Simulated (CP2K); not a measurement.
**C3H9SSi (SMILES C[C](C)S[SiH3]): a chain of runs**

Aim: a geometry optimisation (doublet C3H9SSi, PM3), then energy and gradient (singlet C3H9SSi+, PM3), then a structure relaxation (singlet C3H9SSi+, PM3), then energy and gradient (doublet C3H9SSi, PM3) of C3H9SSi. 

The results are computed with CP2K 2026.2.

2 further runs of the same task are left out: 2 that didn't finish.

## (1) The molecule

C3H9SSi: 14 atoms, total charge 0, spin state doublet. As SMILES, `C[C](C)S[SiH3]`. The shape is that of a GFN2-xTB optimisation. This is one conformer, not always the lowest. The run starts from this shape.

Bond lengths: C1–C2 1.487 Å, C2–C3 1.486 Å, C2–S4 1.732 Å, S4–Si5 2.158 Å, C1–H6 1.092 Å, C1–H7 1.087 Å, C1–H8 1.095 Å, C3–H9 1.097 Å, C3–H10 1.089 Å, C3–H11 1.093 Å, Si5–H12 1.459 Å, Si5–H13 1.458 Å, Si5–H14 1.452 Å. Some angles: C1–C2–C3 119.4°, C1–C2–S4 116.9°, C3–C2–S4 120.7°, C2–S4–Si5 105.9°, C2–C1–H6 110.3°, C2–C1–H7 110.4°, C2–C1–H8 111.6°, C2–C3–H9 111.8°, C2–C3–H10 109.7°, C2–C3–H11 111.5°.

## (2) A structure relaxation at PM3 (run 1)

job.inp

```
&FORCE_EVAL
  METHOD QS
  &DFT
    MULTIPLICITY 2
    UNRESTRICTED_KOHN_SHAM T
    &QS
      METHOD PM3
      EPS_DEFAULT 1.0E-10
      &SE
        &COULOMB
          CUTOFF [angstrom] 50
          RC_RANGE [angstrom] 0
        &END COULOMB
        &EXCHANGE
          CUTOFF [angstrom] 50
          RC_RANGE [angstrom] 0
        &END EXCHANGE
      &END SE
    &END QS
    ! isolated system
    &POISSON
      PERIODIC NONE
      POISSON_SOLVER ANALYTIC
    &END POISSON
    &SCF
      SCF_GUESS ATOMIC
      EPS_SCF 1.0E-06
      MAX_SCF 40
      &OT
        MINIMIZER CG
        PRECONDITIONER FULL_SINGLE_INVERSE
      &END OT
      &OUTER_SCF
        EPS_SCF 1.0E-06
        MAX_SCF 10
      &END OUTER_SCF
    &END SCF
    ! extra output
    &PRINT
      &MOMENTS
        PERIODIC F
        REFERENCE COM
        MAX_MOMENT 1
      &END MOMENTS
      &MULLIKEN OFF
      &END MULLIKEN
      &HIRSHFELD OFF
      &END HIRSHFELD
    &END PRINT
  &END DFT
  ! structure
  &SUBSYS
    &CELL
      ABC 15.6 16.8 17.3
      PERIODIC NONE
    &END CELL
    &COORD
      UNIT bohr
      C     -2.2359240     2.8935486     1.8467538
      C     -0.7300201     0.8421564     0.6553192
      C      1.2034154    -0.5122859     2.1773802
      S     -1.9536178    -0.5013632    -2.0666423
      Si     1.1839323    -2.3310528    -3.9202746
      H     -0.9948841     4.4191056     2.4744452
      H     -3.5979252     3.6517635     0.5100749
      H     -3.2646153     2.2178204     3.5107899
      H      0.4296670    -2.2192566     3.0625657
      H      1.8928631     0.7192865     3.6754228
      H      2.8041835    -1.1017859     1.0132145
      H      1.9055242    -4.5739309    -2.4868796
      H      3.2833424    -0.5557307    -4.1005923
      H      0.0740206    -2.9482562    -6.3515774
    &END COORD
    &TOPOLOGY
      &CENTER_COORDINATES
      &END CENTER_COORDINATES
    &END TOPOLOGY
  &END SUBSYS
&END FORCE_EVAL
&MOTION
  &GEO_OPT
    OPTIMIZER BFGS
    MAX_ITER 100
    MAX_FORCE 4.5E-04
    RMS_FORCE 3.0E-04
  &END GEO_OPT
  &PRINT
    &TRAJECTORY
      &EACH
        GEO_OPT 1
      &END EACH
    &END TRAJECTORY
    &FORCES ON
      &EACH
        GEO_OPT 1
      &END EACH
    &END FORCES
    &RESTART OFF
    &END RESTART
    &RESTART_HISTORY OFF
    &END RESTART_HISTORY
  &END PRINT
&END MOTION
&GLOBAL
  PROJECT_NAME job
  RUN_TYPE GEO_OPT
  PRINT_LEVEL LOW
&END GLOBAL
```

Launch:

```bash
$ OMP_NUM_THREADS=1 cp2k.psmp job.inp > job.out
```

Log:

```text
CP2K| version string:                                       CP2K version 2026.2
 CP2K| Input file name                                                   job.inp

 GLOBAL| Basis set file name                                           BASIS_SET
 GLOBAL| Potential file name                                           POTENTIAL
 GLOBAL| Coordinate file name                                      __STD_INPUT__
 GLOBAL| Method name                                                        CP2K
 GLOBAL| Project name                                                        job
 GLOBAL| Run type                                                        GEO_OPT
 GLOBAL| FFT library                                                       FFTW3
 GLOBAL| Diagonalization library                                       ScaLAPACK
 GLOBAL| Global print level                                                  LOW
 GLOBAL| Total number of message passing processes                             1
 GLOBAL| Number of threads for this process                                    1
 GLOBAL| CPU model name                                 Intel(R) Xeon(R) 6975P-C

 GENERATE|  Preliminary Number of Bonds generated:                             0
 GENERATE|  Achieved consistency in connectivity generation.

                                   2008 - 2015

 SEMIEMPIRICAL|                             Coulomb Integral cutoff/taper values
 SEMIEMPIRICAL| Cutoff [a.u.]                                             94.486
 SEMIEMPIRICAL| Taper  [a.u.]                                             94.486
 SEMIEMPIRICAL| Range  [a.u.]                                              0.000

 SEMIEMPIRICAL|                            Exchange Integral cutoff/taper values
 SEMIEMPIRICAL| Cutoff [a.u.]                                             94.486
 SEMIEMPIRICAL| Taper  [a.u.]                                             94.486
 SEMIEMPIRICAL| Range  [a.u.]                                              0.000

 TOTAL NUMBERS AND MAXIMUM NUMBERS

  Total number of            - Atomic kinds:                                   4
                             - Atoms:                                         14
                             - Shell sets:                                    19
                             - Shells:                                        19
                             - Primitive Cartesian functions:                114
                             - Cartesian basis functions:                     29
                             - Spherical basis functions:                     29

  Maximum angular momentum of the orbital basis functions:                     1

 SCF PARAMETERS         Density guess:                                    ATOMIC
                        --------------------------------------------------------
                        max_scf:                                              40
                        max_scf_history:                                       0
                        max_diis:                                              4
                        --------------------------------------------------------
                        eps_scf:                                        1.00E-06
                        eps_scf_history:                                0.00E+00
                        eps_diis:                                       0.00E+00
                        eps_eigval:                                     1.00E-05
                        --------------------------------------------------------
                        level_shift [a.u.]:                             0.000000
                        --------------------------------------------------------
                        Outer loop SCF in use
                        No variables optimised in outer loop
                        eps_scf                                         1.00E-06
                        max_scf                                               10
                        No outer loop optimization
                        step_size                                       5.00E-01

 BFGS| Use rational function optimization for step estimation:                NO
 BFGS| Use model Hessian for initial guess:                                  YES
 BFGS| Restart Hessian:                                                       NO
 BFGS| Trust radius:                                                       0.472

 *******************************************************************************
 ***                     STARTING GEOMETRY OPTIMIZATION                      ***
 ***                                   BFGS                                  ***
 *******************************************************************************

 Extrapolation method: initial_guess

 Spin 1

 Number of electrons:                                                         16
 Number of occupied orbitals:                                                 16
 Number of molecular orbitals:                                                16

 Spin 2

 Number of electrons:                                                         15
 Number of occupied orbitals:                                                 15
 Number of molecular orbitals:                                                15

 Number of orbital functions:                                                 29
 Number of independent orbital functions:                                     29

 SCF WAVEFUNCTION OPTIMIZATION

[... 57 lines left out ...]
  Total energy [eV]:                                         -752.32465662599679
[... 55 lines left out ...]
  Step     Update method      Time    Convergence         Total energy    Change
[... 25 lines left out ...]
 SE_DIPOLE| Derivative [a.u.]       0.00000000       0.00000000       0.00000000
[... 29 lines left out ...]
 OPT| RMS gradient is converged                                               NO
[... 61 lines left out ...]
 SE_DIPOLE| Moment [Debye]         -1.53374964       0.41175642      -0.46977653
[... 29 lines left out ...]
 OPT| Convergence limit for RMS gradient                            0.0003000000
[... 61 lines left out ...]
 SE_DIPOLE| Moment [a.u.]          -0.60970210       0.16133127      -0.17235043
[... 27 lines left out ...]
 OPT| Maximum gradient is converged                                           NO
[... 63 lines left out ...]
 SE_DIPOLE| Dipole type                                             non-periodic
[... 27 lines left out ...]
 OPT| Convergence limit for maximum gradient                        0.0004500000
[... 62 lines left out ...]
  outer SCF loop converged in   1 iterations or   41 steps
[... 26 lines left out ...]
 OPT| RMS step size is converged                                              NO
[... 64 lines left out ...]
  outer SCF iter =    1 RMS gradient =   0.74E-06 energy =        -27.6538367760
[... 26 lines left out ...]
 OPT| Convergence limit for RMS step size                           0.0015000000
[... 63 lines left out ...]
  Heat of formation [kcal/mol]:                                 5.46895100175291
[... 25 lines left out ...]
 OPT| Maximum step size is converged                                          NO
[... 63 lines left out ...]
  Total energy [eV]:                                         -752.50024916670054
[... 27 lines left out ...]
 OPT| Convergence limit for maximum step size                       0.0030000000
[... 57 lines left out ...]
  *** SCF run converged in    21 steps ***
[... 24 lines left out ...]
 OPT| Total energy [hartree]                                      -27.6544772154
[... 59 lines left out ...]
  Step     Update method      Time    Convergence         Total energy    Change
[... 25 lines left out ...]
 SE_DIPOLE| Derivative [a.u.]       0.00000000       0.00000000       0.00000000
[... 29 lines left out ...]
 OPT| RMS gradient is converged                                               NO
[... 61 lines left out ...]
 SE_DIPOLE| Moment [Debye]         -1.41714084       0.92732668      -0.44689952
[... 29 lines left out ...]
 OPT| Convergence limit for RMS gradient                            0.0003000000
[... 61 lines left out ...]
 SE_DIPOLE| Moment [a.u.]          -0.55709711       0.36429197      -0.17652567
[... 27 lines left out ...]
 OPT| Maximum gradient is converged                                          YES
[... 63 lines left out ...]
 SE_DIPOLE| Dipole type                                             non-periodic
[... 27 lines left out ...]
 OPT| Convergence limit for maximum gradient                        0.0004500000
[... 62 lines left out ...]
  outer SCF loop converged in   1 iterations or   35 steps
[... 26 lines left out ...]
 OPT| RMS step size is converged                                              NO
[... 64 lines left out ...]
  outer SCF iter =    1 RMS gradient =   0.89E-06 energy =        -27.6544924294
[... 26 lines left out ...]
 OPT| Convergence limit for RMS step size                           0.0015000000
[... 63 lines left out ...]
  Heat of formation [kcal/mol]:                                 5.07031531593577
[... 25 lines left out ...]
 OPT| Maximum step size is converged                                          NO
[... 63 lines left out ...]
  Total energy [eV]:                                         -752.51702236823326
[... 27 lines left out ...]
 OPT| Convergence limit for maximum step size                       0.0030000000
[... 57 lines left out ...]
  *** SCF run converged in    14 steps ***
[... 24 lines left out ...]
 OPT| Total energy [hartree]                                      -27.6544930326
[... 59 lines left out ...]
  Step     Update method      Time    Convergence         Total energy    Change
[... 25 lines left out ...]
 SE_DIPOLE| Derivative [a.u.]       0.00000000       0.00000000       0.00000000
[... 3 lines left out ...]
 OPT| **************************************************************************
 OPT| Step number                                                             62
 OPT| Optimization method                                                   BFGS
 OPT| Total energy [hartree]                                      -27.6544930909
 OPT| Effective energy change [hartree]                            -0.0000000583
 OPT| Predicted energy change [hartree]                            -0.0000000569
 OPT| Scaling factor                                                0.0000000000
 OPT| Step size                                                     0.0024700890
 OPT| Trust radius                                                  0.4724315332
 OPT| Decrease in energy                                                     YES
 OPT| Used time [s]                                                        0.176
 OPT|
 OPT| Maximum step size                                             0.0024700890
 OPT| Convergence limit for maximum step size                       0.0030000000
 OPT| Maximum step size is converged                                         YES
 OPT|
 OPT| RMS step size                                                 0.0009463821
 OPT| Convergence limit for RMS step size                           0.0015000000
 OPT| RMS step size is converged                                             YES
 OPT|
 OPT| Maximum gradient                                              0.0000399967
 OPT| Convergence limit for maximum gradient                        0.0004500000
 OPT| Maximum gradient is converged                                          YES
 OPT|
 OPT| RMS gradient                                                  0.0000167281
 OPT| Convergence limit for RMS gradient                            0.0003000000
 OPT| RMS gradient is converged                                              YES
 OPT| **************************************************************************
 OPT| Estimated peak process memory after this step [MiB]                    190

 *******************************************************************************
 ***                    GEOMETRY OPTIMIZATION COMPLETED                      ***
 *******************************************************************************

 write_final_structure: Optimization converged, writing XYZ file gladly:
  job-FINAL-1_62.xyz

 write_final_structure: Optimization converged, writing CIF file gladly:
  job-FINAL-1_62.cif

 write_final_structure: Done!

                    Reevaluating energy at the minimum

 Extrapolation method: ASPC

 Spin 1

 Number of electrons:                                                         16
 Number of occupied orbitals:                                                 16
 Number of molecular orbitals:                                                16

 Spin 2

 Number of electrons:                                                         15
 Number of occupied orbitals:                                                 15
 Number of molecular orbitals:                                                15

 Number of orbital functions:                                                 29
 Number of independent orbital functions:                                     29

 SCF WAVEFUNCTION OPTIMIZATION

  ----------------------------------- OT ---------------------------------------
  Minimizer      : CG                  : conjugate gradient
  Preconditioner : FULL_SINGLE_INVERSE : inversion of
                                         H + eS - 2*(Sc)(c^T*H*c+const)(Sc)^T
  Precond_solver : DEFAULT
  Line search    : 2PNT                : 2 energies, one gradient
  stepsize       :    0.08000000                  energy_gap     :    0.08000000
  eps_taylor     :   0.10000E-15                  max_taylor     :             4
  ----------------------------------- OT ---------------------------------------

  Step     Update method      Time    Convergence         Total energy    Change
  ------------------------------------------------------------------------------
     1 OT CG       0.80E-01    0.0     0.00023398       -27.6544717267 -2.77E+01
     - OT LS       0.32E+00    0.0                      -27.6544754701
     2 OT CG       0.32E+00    0.0     0.00014543       -27.6544843726 -1.26E-05
[... 17 lines of this table left out ...]
    11 OT CG       0.42E+00    0.0     0.00000082       -27.6544930908 -3.03E-10

  *** SCF run converged in    11 steps ***

  Core-core repulsion energy [eV]:                           2122.73906424630786
  Core Hamiltonian energy [eV]:                             -1096.93219312602992
  Two-electron integral energy [eV]:                        -3556.64779594295896
  Electronic energy [eV]:                                   -2875.25609109750940

  Total energy [eV]:                                         -752.51702685120142

  Atomic reference energy [eV]:                               752.73688565913949
  Heat of formation [kcal/mol]:                                 5.07006495841941

  outer SCF iter =    1 RMS gradient =   0.82E-06 energy =        -27.6544930908
  outer SCF loop converged in   1 iterations or   21 steps

 SE_DIPOLE| Dipole type                                             non-periodic
 SE_DIPOLE| Moment [a.u.]          -0.55362216       0.36694603      -0.17894281
 SE_DIPOLE| Moment [Debye]         -1.40716704       0.93268369      -0.45482720
 SE_DIPOLE| Derivative [a.u.]       0.00000000       0.00000000       0.00000000

 ENERGY| Total FORCE_EVAL ( QS ) energy [hartree]            -27.654493090761733

 MEMORY| Estimated peak process memory [MiB]                                 190

 -------------------------------------------------------------------------------
 -                                                                             -
 -                                T I M I N G                                  -
 -                                                                             -
 -------------------------------------------------------------------------------
 SUBROUTINE                       CALLS  ASD         SELF TIME        TOTAL TIME
                                MAXIMUM       AVERAGE  MAXIMUM  AVERAGE  MAXIMUM
 CP2K                                 1  1.0    0.003    0.003   15.815   15.815
 cp_geo_opt                           1  2.0    0.000    0.000   15.808   15.808
 geoopt_bfgs                          1  3.0    0.010    0.010   15.808   15.808
 cp_eval_at                          64  4.0    0.006    0.006   15.747   15.747
 qs_forces                           63  5.0    0.004    0.004   15.603   15.603
 qs_energies                         64  6.0    0.003    0.003   15.530   15.530
 scf_env_do_scf                      64  7.0    0.003    0.003   15.377   15.377
 scf_env_do_scf_inner_loop         2199  8.0    0.083    0.083   14.813   14.813
 qs_scf_new_mos                    2199  9.0    0.009    0.009   12.930   12.930
 qs_scf_loop_do_ot                 2199 10.0    0.008    0.008   12.921   12.921
 dbcsr_multiply_generic           57017 13.9    0.699    0.699   11.937   11.937
 ot_scf_mini                       2199 11.0    0.019    0.019   11.803   11.803
 ot_mini                           2199 12.0    0.008    0.008    6.749    6.749
 make_m2s                        114034 14.9    0.380    0.380    6.043    6.043
 qs_ot_get_derivative              2264 13.0    0.007    0.007    6.013    6.013
 -------------------------------------------------------------------------------

 -------------------------------------------------------------------------------
```

Wall time 17 s (1 thread of Intel Xeon 6975P-C (Granite Rapids), shared host); peak memory 0.18 GiB.

Step by step:

| step | energy from the first frame kept (eV) | largest force (eV/Å) |
| --- | --- | --- |
| 1 | 0.0000 | 0.5203 |
| 4 | -0.0617 | 0.1269 |
| 7 | -0.0659 | 0.0313 |
| 10 | -0.0677 | 0.0786 |
| 13 | -0.0707 | 0.0523 |
| 16 | -0.0737 | 0.0347 |
| 19 | -0.0756 | 0.0702 |
| 22 | -0.0773 | 0.0451 |
| 25 | -0.0788 | 0.0306 |
| 28 | -0.0790 | 0.0247 |
| 31 | -0.0797 | 0.0254 |
| 34 | -0.0810 | 0.0563 |
| 37 | -0.0817 | 0.0184 |
| 40 | -0.0818 | 0.0103 |
| 43 | -0.0820 | 0.0130 |
| 46 | -0.0822 | 0.0186 |
| 49 | -0.0825 | 0.0225 |
| 52 | -0.0828 | 0.0136 |
| 55 | -0.0830 | 0.0212 |
| 58 | -0.0832 | 0.0101 |
| 61 | -0.0832 | 0.0055 |
| 63 | -0.0832 | 0.0025 |

After the run. Bond lengths: C1–C2 1.476 Å, C2–C3 1.471 Å, C2–S4 1.711 Å, S4–Si5 2.250 Å, C1–H6 1.099 Å, C1–H7 1.099 Å, C1–H8 1.099 Å, C3–H9 1.100 Å, C3–H10 1.100 Å, C3–H11 1.102 Å, Si5–H12 1.491 Å, Si5–H13 1.491 Å, Si5–H14 1.490 Å. Some angles: C1–C2–C3 117.6°, C1–C2–S4 116.2°, C3–C2–S4 126.3°, C2–S4–Si5 106.4°, C2–C1–H6 110.5°, C2–C1–H7 112.5°, C2–C1–H8 110.5°, C2–C3–H9 110.6°, C2–C3–H10 110.5°, C2–C3–H11 113.0°.

(Part 1 of 2 ends here.)
